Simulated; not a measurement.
# WCl6: the cost of one run

Method: DFT PBE+D4, scalar-relativistic, plane waves, PAW.

### 1 Starting point

It takes space group R-3 (No. 148, trigonal). Conventional cell: a = 6.088 Å, b = 6.088 Å, c = 16.680 Å, α = 90.00°, β = 90.00°, γ = 120.00°. Around W (site symmetry -3) lie 6 Cl at 2.24 Å. Cl (site symmetry 1) is surrounded by 1 W at 2.24 Å.

As a file:

```
CELL_PARAMETERS angstrom
3.04400 1.75745 5.56000
-3.04400 1.75745 5.56000
0.00000 -3.51491 5.56000
ATOMIC_POSITIONS crystal
W 0.00000 0.00000 0.00000
Cl 0.37500 0.08000 0.78500
Cl 0.78500 0.37500 0.08000
Cl 0.08000 0.78500 0.37500
Cl 0.62500 0.92000 0.21500
Cl 0.21500 0.62500 0.92000
Cl 0.92000 0.21500 0.62500
```

The structure rests on an entry of the Crystallography Open Database; cell or positions may have been set otherwise for this series.

### 2 Relaxing cell and atoms: WCl6, no spin

The input, input.yaml:

```yaml
crystal:
  lattice:
    - [3.044, 1.7574542194, 5.56]
    - [-3.044, 1.7574542194, 5.56]
    - [0.0, -3.5149084388, 5.56]
  atoms:
    - { symbol: W, position: [0.0, 0.0, 0.0] }
    - { symbol: Cl, position: [0.375, 0.08, 0.785] }
    - { symbol: Cl, position: [0.785, 0.375, 0.08] }
    - { symbol: Cl, position: [0.08, 0.785, 0.375] }
    - { symbol: Cl, position: [0.625, 0.92, 0.215] }
    - { symbol: Cl, position: [0.215, 0.625, 0.92] }
    - { symbol: Cl, position: [0.92, 0.215, 0.625] }
scf:
  occupations: { method: gaussian, width: 0.05 }
output:
  forces: true
  stress: true
  eigenvalues: true
  write_density: true
  write_potential: true
  elf: true
  volumetric_format: npy
kpoints:
  mp_grid: { grid: [6, 6, 6] }
hamiltonian:
  xc: pbe
  dispersion: d4
relax:
  cell: {}
  f_tol: 0.01
```

Run with:

```sh
dft run input.yaml --threads 8 --pin off --max-ram 24576MiB --backend cpu --events-out ev --progress --plain --runs-dir out
```

What time and memory should one allow on 8 threads of Arm Neoverse V2, shared host?

About 13 s, with a peak of 0.78 GiB.
